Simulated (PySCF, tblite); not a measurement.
# C4H13BGe: geometry, infrared bands and NMR shifts

What infrared bands and NMR shifts should C4H13BGe (`B[CH2][Ge]([CH3])([CH3])[CH3]`) show?

Computed with tblite 0.8.0 and PySCF 2.14.0, with density-fitted response routines of our own, on a single molecule in the gas phase. Atoms are numbered from 0 throughout.

### 1 The molecule as given

19 atoms, charge 0, multiplicity 1; geometry from: force field or distance geometry start.

Bonds of the start (Å): B0–C1 1.59, C1–Ge2 1.94, Ge2–C3 1.95, Ge2–C4 1.95, Ge2–C5 1.94, B0–H6 1.19, B0–H7 1.18, C1–H8 1.09, C1–H9 1.11, C3–H10 1.12, C3–H11 1.11, C3–H12 1.09, C4–H13 1.12, C4–H14 1.11, C4–H15 1.11, C5–H16 1.10, C5–H17 1.11, C5–H18 1.12.

### 2 Relaxing the molecule with GFN2-xTB

The job: settings as JSON, then the geometry in Å.

```
{"job": {"kind": "relax", "xc": "GFN2-xTB", "basis": "xTB"}, "charge": 0, "multiplicity": 1}
B      1.313200     1.920100     1.017600
C      1.277100     1.039300    -0.306100
Ge    -0.145000    -0.278900    -0.191200
C     -0.173500    -1.315100    -1.839900
C     -1.865500     0.626700     0.011200
C      0.126300    -1.464100     1.315500
H      1.143900     3.094000     0.943700
H      1.495400     1.424800     2.075700
H      1.124100     1.681800    -1.179300
H      2.248300     0.507000    -0.398100
H     -0.992600    -2.073000    -1.782600
H      0.796500    -1.845700    -1.945600
H     -0.344200    -0.648400    -2.687400
H     -2.016000     1.313500    -0.856700
H     -1.871600     1.218200     0.950600
H     -2.681000    -0.123700     0.041400
H     -0.664100    -2.231900     1.338700
H      1.119900    -1.959800     1.219300
H      0.099000    -0.875600     2.266000
```

Started as:

```console
$ OMP_NUM_THREADS=1 python probes_run.py task.json out
```

One launch serves the whole session: the jobs run in the order shown.

The log of the run:

```text
step      E/eV     max force
  0    -498.11538    1.733
  1    -498.25103    0.933
  2    -498.30319    0.274
  3    -498.31650    0.255
  4    -498.34498    0.369
  5    -498.35557    0.339
  6    -498.36971    0.239
  7    -498.37637    0.249
  8    -498.38121    0.197
  9    -498.38384    0.185
 10    -498.38564    0.136
 11    -498.38689    0.106
 12    -498.38824    0.120
 13    -498.39009    0.155
 14    -498.39250    0.178
 15    -498.39525    0.167
 16    -498.39823    0.179
 17    -498.40157    0.207
 18    -498.40505    0.170
 19    -498.40801    0.130
 20    -498.41031    0.139
 21    -498.41243    0.130
 22    -498.41431    0.135
 23    -498.41606    0.093
 24    -498.41789    0.135
 25    -498.41977    0.139
 26    -498.42115    0.088
 27    -498.42192    0.072
 28    -498.42249    0.076
 29    -498.42307    0.102
 30    -498.42350    0.082
 31    -498.42391    0.048
 32    -498.42416    0.048
 33    -498.42446    0.060
 34    -498.42481    0.080
 35    -498.42533    0.077
 36    -498.42570    0.049
 37    -498.42594    0.042
 38    -498.42614    0.050
 39    -498.42640    0.064
 40    -498.42669    0.060
 41    -498.42696    0.043
 42    -498.42720    0.043
 43    -498.42746    0.060
 44    -498.42776    0.068
 45    -498.42798    0.048
 46    -498.42808    0.019
 47    -498.42812    0.019
 48    -498.42815    0.020
 49    -498.42819    0.032
 50    -498.42825    0.036
 51    -498.42831    0.029
 52    -498.42836    0.016
 53    -498.42839    0.015
 54    -498.42843    0.021
 55    -498.42848    0.025
 56    -498.42853    0.019
 57    -498.42857    0.013
 58    -498.42860    0.014
 59    -498.42863    0.020
 60    -498.42868    0.024
 61    -498.42872    0.016
 62    -498.42874    0.007
```

The steps of the relaxation: (not every step is listed)

| step | energy from step 0 (eV) | largest force (eV/Å) |
| --- | --- | --- |
| 0 | 0.0000 | 1.7325 |
| 1 | -0.1356 | 0.9335 |
| 2 | -0.1878 | 0.2745 |
| 3 | -0.2011 | 0.2549 |
| 4 | -0.2296 | 0.3690 |
| 5 | -0.2402 | 0.3389 |
| 6 | -0.2543 | 0.2385 |
| 7 | -0.2610 | 0.2489 |
| 8 | -0.2658 | 0.1970 |
| 12 | -0.2729 | 0.1200 |
| 16 | -0.2828 | 0.1786 |
| 20 | -0.2949 | 0.1387 |
| 24 | -0.3025 | 0.1352 |
| 28 | -0.3071 | 0.0765 |
| 32 | -0.3088 | 0.0475 |
| 36 | -0.3103 | 0.0488 |
| 40 | -0.3113 | 0.0601 |
| 44 | -0.3124 | 0.0678 |
| 48 | -0.3128 | 0.0199 |
| 52 | -0.3130 | 0.0158 |
| 56 | -0.3132 | 0.0188 |
| 57 | -0.3132 | 0.0130 |
| 58 | -0.3132 | 0.0137 |
| 59 | -0.3132 | 0.0197 |
| 60 | -0.3133 | 0.0239 |
| 61 | -0.3133 | 0.0164 |
| 62 | -0.3134 | 0.0068 |

Close pairs (by a distance rule), those that changed most:

| bond | before (Å) | after (Å) | change (Å) |
| --- | --- | --- | --- |
| C1–Ge2 | 1.942 | 2.022 | +0.080 |
| Ge2–C5 | 1.936 | 1.989 | +0.053 |
| B0–C1 | 1.590 | 1.541 | -0.050 |
| Ge2–C3 | 1.947 | 1.997 | +0.049 |
| Ge2–C4 | 1.955 | 1.988 | +0.034 |
| C5–H18 | 1.118 | 1.086 | -0.033 |
| C3–H10 | 1.117 | 1.086 | -0.031 |
| C4–H13 | 1.117 | 1.086 | -0.031 |

The next job starts from the end point, and lists it.

### 3 Vibrational analysis with GFN2-xTB

The job: settings as JSON, then the geometry in Å.

```
{"job": {"kind": "ir", "xc": "GFN2-xTB", "basis": "xTB"}, "charge": 0, "multiplicity": 1}
B      1.332816     1.937055     0.985025
C      1.367516     1.056858    -0.279208
Ge    -0.156994    -0.267043    -0.166807
C     -0.149898    -1.305150    -1.872298
C     -1.898768     0.673913     0.018203
C      0.107462    -1.499929     1.371438
H      0.704047     2.925590     1.002269
H      1.897347     1.603964     1.955996
H      1.208186     1.596234    -1.212085
H      2.263995     0.446611    -0.383208
H     -0.944353    -2.045669    -1.863413
H      0.794286    -1.823200    -2.011554
H     -0.307349    -0.649829    -2.724049
H     -2.060184     1.355369    -0.811819
H     -1.921924     1.249932     0.938080
H     -2.720339    -0.036761     0.039232
H     -0.672266    -2.256024     1.397676
H      1.066694    -2.004503     1.302956
H      0.079922    -0.948166     2.306104
```

The log of the run:

```text
mode    cm-1     km/mol
  1      44.3      0.82
  2      96.6      0.07
  3     109.9      0.02
  4     110.1      0.01
  5     120.1      0.68
  6     143.9      0.14
  7     156.1      0.82
  8     160.1      2.06
  9     163.8      4.19
 10     194.2      2.65
 11     248.4      3.78
 12     490.0     11.82
 13     543.8     50.84
 14     573.4     57.74
 15     579.5     60.19
 16     668.7      0.24
 17     705.7      0.10
 18     734.5     18.31
 19     735.2     19.95
 20     798.6     75.38
 21     800.5    209.99
 22     801.4     62.03
 23     832.7    180.35
 24     866.4     76.14
 25    1026.6     37.98
 26    1048.6    132.70
 27    1072.7      3.21
 28    1219.4    136.14
 29    1315.5      2.79
 30    1317.5      4.49
 31    1322.0      0.98
 32    1452.4      1.33
 33    1459.1      0.02
 34    1462.1      0.13
 35    1462.5      0.08
 36    1466.4      0.98
 37    1467.7      0.74
 38    1470.5      1.00
 39    2616.1    146.53
 40    2641.0    164.37
 41    2969.4     52.45
 42    2973.8     26.31
 43    3018.4      2.55
 44    3019.7      8.63
 45    3021.7      0.85
 46    3023.2     10.47
 47    3024.8     11.25
 48    3026.3     79.11
 49    3028.1     65.96
 50    3029.4      6.93
 51    3032.6     56.89
```

The strongest bands and the atoms that carry them (share of the mass-weighted mode):

| cm⁻¹ | km/mol | atoms |
| --- | --- | --- |
| 800 | 210.0 | H15 17 %, H16 15 %, H10 15 % |
| 833 | 180.3 | H6 33 %, H7 33 %, B0 25 % |
| 866 | 76.1 | H9 24 %, H8 24 %, C1 15 %, H7 11 % |
| 1049 | 132.7 | H9 46 %, H8 35 %, C1 15 % |
| 1219 | 136.1 | H6 35 %, H7 34 %, B0 26 % |
| 2616 | 146.5 | H6 51 %, H7 45 % |
| 2641 | 164.4 | H7 47 %, H6 41 %, B0 11 % |
| 3026 | 79.1 | H13 29 %, H17 19 %, H10 14 %, H16 10 % |

### 4 Shielding tensors: PBE0/pcSseg-1

Settings changed since step 3:

```diff
@@ -1,2 +1,2 @@
-{"job": {"kind": "ir", "xc": "GFN2-xTB", "basis": "xTB"}, "charge": 0, "multiplicity": 1}
+{"job": {"kind": "nmr", "xc": "PBE0", "basis": "pcSseg-1"}, "charge": 0, "multiplicity": 1}
 B      1.332816     1.937055     0.985025
```

With the program's defaults for keys left out, this is: GIAO PBE0/pcSseg-1 NMR shielding, non-relativistic, gas phase.

The log of the run:

```text
coarse grid: 65456 points
cycle   1  E = -2261.2427067450  dE = -6.369e-01  |g| = 1.011e+00  |ddm| = 3.728e+00
cycle   2  E = -2261.2024966130  dE =  4.021e-02  |g| = 1.083e+00  |ddm| = 1.175e+00
cycle   3  E = -2261.3630835261  dE = -1.606e-01  |g| = 7.548e-02  |ddm| = 7.089e-01
cycle   4  E = -2261.3636988611  dE = -6.153e-04  |g| = 2.577e-02  |ddm| = 7.147e-02
cycle   5  E = -2261.3638519722  dE = -1.531e-04  |g| = 2.850e-03  |ddm| = 2.418e-02
cycle   6  E = -2261.3638538946  dE = -1.922e-06  |g| = 1.064e-03  |ddm| = 3.628e-03
final grid: 138920 points
cycle   7  E = -2261.3638374987  dE = -1.873e-07  |g| = 1.021e-03  |ddm| = 3.341e-03
cycle   8  E = -2261.3638374473  dE =  5.144e-08  |g| = 1.143e-03  |ddm| = 2.133e-03
cycle   9  E = -2261.3638378098  dE = -3.626e-07  |g| = 1.318e-04  |ddm| = 1.076e-03
cycle  10  E = -2261.3638378135  dE = -3.733e-09  |g| = 1.226e-05  |ddm| = 1.078e-04
cycle  11  E = -2261.3638378136  dE = -3.365e-11  |g| = 4.697e-06  |ddm| = 1.488e-05
converged SCF energy = -2261.3638378136

GIAO shielding tensors (ppm)
atom      isotropic    diamagn.    paramagn.     s11        s22        s33       span
  0 B       17.880     192.391    -174.510    -66.622    -16.382    136.645    203.267
  1 C      151.097     254.521    -103.423     99.531    159.153    194.608     95.077
  2 Ge    1324.319    2758.383   -1434.064   1297.568   1329.886   1345.503     47.935
  3 C      182.398     251.756     -69.359    175.452    177.601    194.140     18.688
  4 C      184.296     252.329     -68.033    179.916    180.161    192.810     12.894
  5 C      184.202     252.249     -68.047    179.009    180.524    193.073     14.064
  6 H       24.068      30.422      -6.355     15.968     26.046     30.189     14.221
  7 H       24.069      30.436      -6.367     15.960     26.053     30.194     14.233
  8 H       29.603      32.524      -2.921     26.179     26.661     35.968      9.789
  9 H       29.610      32.511      -2.901     26.343     26.496     35.991      9.648
 10 H       31.462      30.850       0.612     26.654     28.424     39.310     12.656
 11 H       31.294      31.197       0.097     26.405     28.496     38.982     12.577
 12 H       31.315      31.241       0.075     26.417     28.523     39.007     12.590
 13 H       31.300      31.553      -0.252     26.484     28.476     38.940     12.456
 14 H       31.561      31.909      -0.348     26.452     28.805     39.424     12.972
 15 H       31.542      31.169       0.372     26.535     28.572     39.518     12.983
 16 H       31.528      31.133       0.395     26.509     28.565     39.510     13.001
 17 H       31.288      31.506      -0.217     26.468     28.453     38.944     12.477
 18 H       31.465      31.865      -0.400     26.388     28.679     39.327     12.938
```

It took 57 s on 1 thread of Arm Neoverse N1, shared host; peak memory 0.78 GiB.

Shifts follow as δ = σ(reference) − σ, with reference shieldings (ppm) from runs at the same level and on the same kind of geometry: ¹H TMS 31.72, ¹³C TMS 186.9, ¹¹B BF3·OEt2 100.1, ⁷³Ge GeMe4 1331. The references are single molecules in the gas phase. Atoms listed in one row are averaged.

| atoms | environment | σ (ppm) | δ (ppm) |
| --- | --- | --- | --- |
| C1 | sp3 CH2 bonded to B and Ge | 151.1 | 35.8 |
| C3, C4, C5 | methyl carbon bonded to Ge | 183.6 | 3.3 |
| H6, H7 | hydrogen on a boron bonded to C | 24.07 | 7.65 |
| H8, H9 | hydrogen on an sp3 CH2 bonded to B and Ge | 29.61 | 2.11 |
| H10, H11, H12, H13, H14 and 4 more | hydrogen on a methyl carbon bonded to Ge | 31.42 | 0.30 |
| B0 | boron bonded to C, 2 H | 17.9 | 82.2 |
| Ge2 | germanium bonded to 4 C | 1324 | 7 |

Charges from the same density, by scheme (e):

| atoms | Mulliken | IAO | Hirshfeld | ESP fit |
| --- | --- | --- | --- | --- |
| B0 | 0.16 | 0.02 | 0.12 | 0.36 |
| C1 | -0.61 | -0.63 | -0.22 | -0.47 |
| Ge2 | 0.51 | 0.96 | 0.45 | 0.94 |
| C3, C4, C5 | -0.52 | -0.68 | -0.21 | -0.71 |

Mayer bond orders: B0–C1 1.06, C1–Ge2 0.93, Ge2–C3 1.02, Ge2–C4 1.02, Ge2–C5 1.02.

### 5 Summary of results

| quantity | value |
| --- | --- |
| strongest single infrared mode (GFN2-xTB) | 800 cm⁻¹, 210 km/mol |
| zero-point energy (GFN2-xTB) | 96.7 kcal/mol |
| ¹³C shifts against TMS (PBE0/pcSseg-1, means over atoms taken as alike) | 35.8, 3.3 ppm |
| ¹H shifts against TMS (PBE0/pcSseg-1, means over atoms taken as alike) | 7.65, 2.11, 0.30 ppm |
| ¹¹B shifts against BF3·OEt2 (PBE0/pcSseg-1) | 82.2 ppm |
| ⁷³Ge shifts against GeMe4 (PBE0/pcSseg-1) | 7 ppm |

In words: Over 62 steps the energy fell by 0.313 eV; of the close pairs, C1–Ge2 changed most, 1.942 to 2.022 Å. No mode is imaginary among the 51: a minimum at this level. Unscaled tight-binding wavenumbers are off by several per cent, some by more. Its intensities can rank the bands wrongly. At PBE0/pcSseg-1: Shielding is most anisotropic at B0 (span 203 ppm, paramagnetic term -175 ppm). Spin-orbit coupling is left out, which matters for shieldings and couplings at and beside the heavy atoms.
